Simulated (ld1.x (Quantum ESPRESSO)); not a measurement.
# Thorium: generating and testing a PAW potential

Do these settings give a usable potential? It is generated, then checked for transferability, scattering, ghosts and hardness.

Method: ld1.x (Quantum ESPRESSO) 7.5, PBE, scalar-relativistic.

### Step 1. Settings

Typed settings, in words:

| Quantity | Value |
| --- | --- |
| element | thorium (Th, Z = 90) |
| type | PAW |
| frozen core | [Xe] 4f14 5d10 |
| valence charge | 12 |
| reference configuration | 5f0 6s2 6p6 6d2 7s1 7p0 (charge +1) |
| partial waves | 6s (bound): rcut 2.55, rcutus 2.75 bohr; 7s (bound): rcut 2.55, rcutus 2.75 bohr; 6p (bound): rcut 2.95, rcutus 3.10 bohr; 7p (bound, empty): rcut 2.95, rcutus 3.10 bohr; 6d (bound): rcut 3.45, rcutus 4.50 bohr; 6d channel at 0.8 Ry: rcut 3.45, rcutus 4.50 bohr; 5f (bound, empty): rcut 1.15, rcutus 1.45 bohr; 5f channel at -0.3 Ry: rcut 1.15, rcutus 1.45 bohr |
| local potential | all-electron potential smoothed inside 1.90 bohr (lloc = -1) |
| core correction | a·sin(br)/r model core inside 1.20 bohr |
| augmentation charge | PSQ, inside the norm-conserving radii |

The outer shells as boxes (Hund's rule for the drawing; the calculation is spin-unpolarised):

```
[Xe] core
4f [↑↓][↑↓][↑↓][↑↓][↑↓][↑↓][↑↓]
5d [↑↓][↑↓][↑↓][↑↓][↑↓]
5f [  ][  ][  ][  ][  ][  ][  ]
6s [↑↓]
6p [↑↓][↑↓][↑↓]
6d [↑ ][↑ ][  ][  ][  ]
7s [↑ ]
7p [  ][  ][  ]
```

The nodes and maxima of the atom's own shells, from an earlier all-electron run, set the scale for the radii.

All-electron outer shells of the reference configuration (PBE, scalar-relativistic, ld1.x):

```tsv
shell	level (eV)	outermost node (bohr)	outermost maximum (bohr)
5p	-196.61	0.42	0.73
5d	-96.93	0.44	0.83
6s	-51.90	0.81	1.42
6p	-29.33	0.93	1.67
5f	-9.78	0.46	1.15
7s	-9.46	1.81	3.40
6d	-8.65	1.12	2.37
7p	-5.49	2.24	4.43
```

### Step 2. Generation

Input file Th.in:

```
 &input
   title='Th', zed=90., rel=1, dft='PBE', iswitch=3,
   config='[Rn] 5f0 6d2 7s1 7p0',
   nld=4, rlderiv=4.90, eminld=-6.0, emaxld=5.0, deld=0.02
 /
 &inputp
   pseudotype=3, lpaw=.true., tm=.true., lloc=-1, rcloc=1.90,
   nlcc=.true., rcore=1.20,
   which_augfun='PSQ', rmatch_augfun_nc=.true.,
   file_pseudopw='Th.UPF', file_wfcaegen='ae.wfc', file_wfcncgen='nc.wfc', file_beta='beta', file_chi='chi', file_wfcusgen='us.wfc'
 /
8
6S  1  0   2.00   0.00  2.55  2.75  0.0
7S  2  0   1.00   0.00  2.55  2.75  0.0
6P  2  1   6.00   0.00  2.95  3.10  0.0
7P  3  1   0.00   0.00  2.95  3.10  0.0
6D  3  2   2.00   0.00  3.45  4.50  0.0
6D  3  2   0.00   0.80  3.45  4.50  0.0
5F  4  3   0.00   0.00  1.15  1.45  0.0
5F  4  3   0.00  -0.30  1.15  1.45  0.0
 &test
   configts(1)='5f0 6s2 6p6 6d2 7s1 7p0'
 /
```

Run with:

```sh
ld1.x < Th.in > Th.out
```

Output in Th.out (without the banner and most projector matrices):

```text
     Program LD1 v.7.5
     --------------------------- All-electron run ----------------------------

     Th
     scalar relativistic calculation

     atomic number is 90.00
     dft =PBE   lsd =0 sic =0 latt =0  beta=0.20 tr2=1.0E-14
     Exchange-correlation= PBE
                           (   1   4   3   4   0   0   0)
     mesh =1289 r(mesh) =  99.50325 a.u. xmin = -7.00 dx = 0.01250
     1 Ry =  13.60569312 eV, c = 137.03599908

     n l     nl                  e(Ry)          e(Ha)          e(eV)
     1 0     1S 1( 2.00)     -8089.9892     -4044.9946   -110069.9104
     2 0     2S 1( 2.00)     -1500.4995      -750.2498    -20415.3362
     2 1     2P 1( 6.00)     -1255.0684      -627.5342    -17076.0751
     3 0     3S 1( 2.00)      -376.4065      -188.2032     -5121.2711
     3 1     3P 1( 6.00)      -307.9175      -153.9588     -4189.4313
     4 0     4S 1( 2.00)       -94.9751       -47.4875     -1292.2019
     4 1     4P 1( 6.00)       -72.5942       -36.2971      -987.6949
     3 2     3D 1(10.00)      -246.6709      -123.3354     -3356.1286
     5 0     5S 1( 2.00)       -21.2639       -10.6319      -289.3098
     5 1     5P 1( 6.00)       -14.4503        -7.2251      -196.6060
     4 2     4D 1(10.00)       -49.4421       -24.7211      -672.6946
     6 0     6S 1( 2.00)        -3.8147        -1.9073       -51.9010
     5 2     5D 1(10.00)        -7.1240        -3.5620       -96.9270
     4 3     4F 1(14.00)       -24.6555       -12.3277      -335.4551
     6 1     6P 1( 6.00)        -2.1557        -1.0779       -29.3302
     5 3     5F 1( 0.00)        -0.7191        -0.3596        -9.7842
     6 2     6D 1( 2.00)        -0.6359        -0.3179        -8.6513
     7 0     7S 1( 1.00)        -0.6951        -0.3475        -9.4567
     7 1     7P 1( 0.00)        -0.4034        -0.2017        -5.4879

     final scf error:  9.4E-15 reached in  36 iterations

     Etot =  -52894.727230 Ry,  -26447.363615 Ha, -719669.426514 eV

     Ekin =   61731.713240 Ry,   30865.856620 Ha,  839902.746299 eV
     Encl = -133428.370340 Ry,  -66714.185170 Ha,-1815385.460746 eV
     Eh   =   19708.503640 Ry,    9854.251820 Ha,  268147.852434 eV
     Exc  =    -906.573769 Ry,    -453.286885 Ha,  -12334.564501 eV

     normalization and overlap integrals

     s(1S/1S) =  1.000000  <r> =   0.0141  <r2> =    0.0003  r(max) =   0.0084
     s(2S/2S) =  1.000000  <r> =   0.0592  <r2> =    0.0042  r(max) =   0.0498
     s(2P/2P) =  1.000000  <r> =   0.0549  <r2> =    0.0037  r(max) =   0.0423
     s(3S/3S) =  1.000000  <r> =   0.1527  <r2> =    0.0267  r(max) =   0.1405
     s(3P/3P) =  1.000000  <r> =   0.1565  <r2> =    0.0284  r(max) =   0.1441
     s(4S/4S) =  1.000000  <r> =   0.3316  <r2> =    0.1240  r(max) =   0.3167
     s(4P/4P) =  1.000000  <r> =   0.3565  <r2> =    0.1442  r(max) =   0.3371
     s(3D/3D) =  1.000000  <r> =   0.1422  <r2> =    0.0236  r(max) =   0.1165
     s(5S/5S) =  1.000000  <r> =   0.6972  <r2> =    0.5430  r(max) =   0.6621
     s(5P/5P) =  1.000000  <r> =   0.7848  <r2> =    0.6909  r(max) =   0.7318
     s(4D/4D) =  1.000000  <r> =   0.3707  <r2> =    0.1581  r(max) =   0.3371
     s(6S/6S) =  1.000000  <r> =   1.5340  <r2> =    2.6256  r(max) =   1.4193
     s(5D/5D) =  1.000000  <r> =   0.9286  <r2> =    0.9790  r(max) =   0.8292
     s(4F/4F) =  1.000000  <r> =   0.3702  <r2> =    0.1610  r(max) =   0.2975
     s(6P/6P) =  1.000000  <r> =   1.8726  <r2> =    3.9363  r(max) =   1.6698
     s(5F/5F) =  1.000000  <r> =   1.5761  <r2> =    3.0725  r(max) =   1.1476
     s(6D/6D) =  1.000000  <r> =   2.9194  <r2> =    9.8398  r(max) =   2.3695
     s(7S/7S) =  1.000000  <r> =   3.7881  <r2> =   16.0384  r(max) =   3.4048
     s(7P/7P) =  1.000000  <r> =   5.0111  <r2> =   28.0972  r(max) =   4.4269

     ------------------------ End of All-electron run ------------------------

     --------------------- Generating PAW atomic setup --------------------

      Generating local potential from pseudized AE potential:
      Matching radius rcloc =   1.9000

      Local pseudo, rcloc= 1.916 Estimated cut-off energy=     6.68 Ry

      Computing core charge for nlcc:

       r > 1.21 : true rho core
       r < 1.21 : rho core = a sin(br)/r    a=  17.71  b=   2.23

      Integrated core pseudo-charge :  12.40
      Wfc-us  6S rcutus= 2.719  Estimated cut-off energy=     7.80 Ry
      Wfc-us  7S rcutus= 2.719  Estimated cut-off energy=    15.84 Ry
      Wfc-us  6P rcutus= 3.081  Estimated cut-off energy=     9.19 Ry
      Wfc-us  7P rcutus= 3.081  Estimated cut-off energy=    17.12 Ry
      Wfc-us  6D rcutus= 4.483  Estimated cut-off energy=     5.99 Ry
      Wfc-us  6D rcutus= 4.483  Estimated cut-off energy=     5.95 Ry
      Wfc-us  5F rcutus= 1.455  Estimated cut-off energy=    73.18 Ry
      Wfc-us  5F rcutus= 1.455  Estimated cut-off energy=    74.42 Ry

     Required augmentation: PSQ   radius:    4.500000

     Q pseudized with Bessel functions
     Expected ecutrho=     654.8932 due to l1=  3   l2=  3

     Estimated PAW energy = -965.156800 Ryd

     The PAW screened D coefficients
     8.29287     7.19237     0.00000     0.00000     0.00000     0.00000
     0.00000     0.00000
     7.19237     5.50808     0.00000     0.00000     0.00000     0.00000
     0.00000     0.00000
     0.00000     0.00000     1.16055     2.21236     0.00000     0.00000
     0.00000     0.00000
     0.00000     0.00000     2.21236     2.06672     0.00000     0.00000
     0.00000     0.00000
     0.00000     0.00000     0.00000     0.00000    -0.17490    -0.08966
     0.00000     0.00000
     0.00000     0.00000     0.00000     0.00000    -0.08966     0.15760
     0.00000     0.00000
     0.00000     0.00000     0.00000     0.00000     0.00000     0.00000
    -2.02923    -1.42112
     0.00000     0.00000     0.00000     0.00000     0.00000     0.00000
    -1.42112    -0.99456

     The PAW descreened D coefficients (US)
     3.21117     0.75358     0.00000     0.00000     0.00000     0.00000
     0.00000     0.00000
     0.75358     0.16947     0.00000     0.00000     0.00000     0.00000
     0.00000     0.00000
     0.00000     0.00000     2.61310    -0.68459     0.00000     0.00000
     0.00000     0.00000
     0.00000     0.00000    -0.68459    -1.47912     0.00000     0.00000
     0.00000     0.00000
     0.00000     0.00000     0.00000     0.00000     1.18114     1.30286
     0.00000     0.00000
     0.00000     0.00000     0.00000     0.00000     1.30286     1.36962
     0.00000     0.00000
     0.00000     0.00000     0.00000     0.00000     0.00000     0.00000
     0.33605     0.42288
     0.00000     0.00000     0.00000     0.00000     0.00000     0.00000
     0.42288    -0.66398

     ------------------- End of pseudopotential generation -------------------

     [... the all-electron block is printed once more ...]


     Computing logarithmic derivative in   4.92321
     Computing logarithmic derivative in   4.92321
     Computing the partial wave expansion
     R is outside the sphere for l=    0 j= 0.00
     R is outside the sphere for l=    0 j= 0.00
     R is outside the sphere for l=    1 j= 0.00
     R is outside the sphere for l=    1 j= 0.00
     R is outside the sphere for l=    2 j= 0.00
     R is outside the sphere for l=    2 j= 0.00
     R is outside the sphere for l=    3 j= 0.00
     R is outside the sphere for l=    3 j= 0.00

     ---------------------- Testing the pseudopotential ----------------------

     Th
     scalar relativistic calculation

     atomic number is 90.00   valence charge is 12.00
     dft = SLA  PW   PBX  PBC   lsd =0 sic =0 latt =0  beta=0.20 tr2=1.0E-14
     mesh =1289 r(mesh) =  99.50325 xmin = -7.00 dx = 0.01250

     n l     nl             e AE (Ry)        e PS (Ry)    De AE-PS (Ry)
     4 3     5F   1( 0.00)       -0.71913       -0.71904       -0.00009
     1 0     6S   1( 2.00)       -3.81465       -3.81459       -0.00006
     2 1     6P   1( 6.00)       -2.15573       -2.15570       -0.00003
     3 2     6D   1( 2.00)       -0.63586       -0.63586       -0.00000
     2 0     7S   1( 1.00)       -0.69505       -0.69503       -0.00002
     3 1     7P   1( 0.00)       -0.40335       -0.40336        0.00001

     eps = 5.6E-15  iter = 12

     Etot =  -52894.727230 Ry,  -26447.363615 Ha, -719669.426514 eV
     Etotps =  -965.156798 Ry,    -482.578399 Ha,  -13131.627215 eV

     Ekin =     142.285624 Ry,      71.142812 Ha,    1935.894530 eV
     Encl =    -252.039252 Ry,    -126.019626 Ha,   -3429.168714 eV
     Ehrt =      51.170846 Ry,      25.585423 Ha,     696.214831 eV
     Ecxc =    -906.574017 Ry,    -453.287008 Ha,  -12334.567863 eV
     (Ecc =     -21.726298 Ry,     -10.863149 Ha,    -295.601343 eV)

     ---------------------- End of pseudopotential test ----------------------
```

Wall time 4.8 s (1 thread of Intel Xeon Platinum 8488C, shared host). This counts the later configuration tests of the new file too.

Partial waves on a coarse radial grid (AE all-electron, PS pseudo):

| r (bohr) | 6d AE | 6d PS | 7s AE | 7s PS |
| --- | --- | --- | --- | --- |
| 0.225 | 0.1520 | 0.0010 | 0.1210 | 0.3341 |
| 0.450 | -0.0366 | 0.0076 | -0.1349 | 0.6030 |
| 0.675 | -0.2989 | 0.0246 | -0.1364 | 0.7582 |
| 0.900 | -0.2251 | 0.0552 | 0.1332 | 0.7801 |
| 1.125 | 0.0011 | 0.1001 | 0.2984 | 0.6797 |
| 1.350 | 0.2346 | 0.1582 | 0.2934 | 0.4926 |
| 1.575 | 0.4195 | 0.2259 | 0.1750 | 0.2645 |
| 1.800 | 0.5449 | 0.2979 | 0.0085 | 0.0383 |
| 2.025 | 0.6172 | 0.3682 | -0.1615 | -0.1578 |
| 2.250 | 0.6486 | 0.4308 | -0.3104 | -0.3129 |
| 2.475 | 0.6507 | 0.4803 | -0.4284 | -0.4294 |
| 2.700 | 0.6330 | 0.5131 | -0.5140 | -0.5140 |
| 2.925 | 0.6029 | 0.5276 | -0.5697 | -0.5697 |
| 3.150 | 0.5652 | 0.5240 | -0.6000 | -0.6000 |
| 3.375 | 0.5236 | 0.5050 | -0.6096 | -0.6096 |
| 3.600 | 0.4804 | 0.4742 | -0.6030 | -0.6030 |
| 3.825 | 0.4373 | 0.4363 | -0.5841 | -0.5841 |
| 4.050 | 0.3953 | 0.3956 | -0.5564 | -0.5564 |
| 4.275 | 0.3553 | 0.3554 | -0.5228 | -0.5228 |
| 4.500 | 0.3178 | 0.3178 | -0.4857 | -0.4857 |
| 4.725 | 0.2830 | 0.2830 | -0.4469 | -0.4469 |
| 4.950 | 0.2511 | 0.2511 | -0.4080 | -0.4080 |
| 5.175 | 0.2221 | 0.2221 | -0.3699 | -0.3699 |
| 5.400 | 0.1959 | 0.1959 | -0.3334 | -0.3334 |
| 5.625 | 0.1724 | 0.1724 | -0.2990 | -0.2990 |
| 5.850 | 0.1514 | 0.1514 | -0.2669 | -0.2669 |

(Continued in part 2 of 2.)
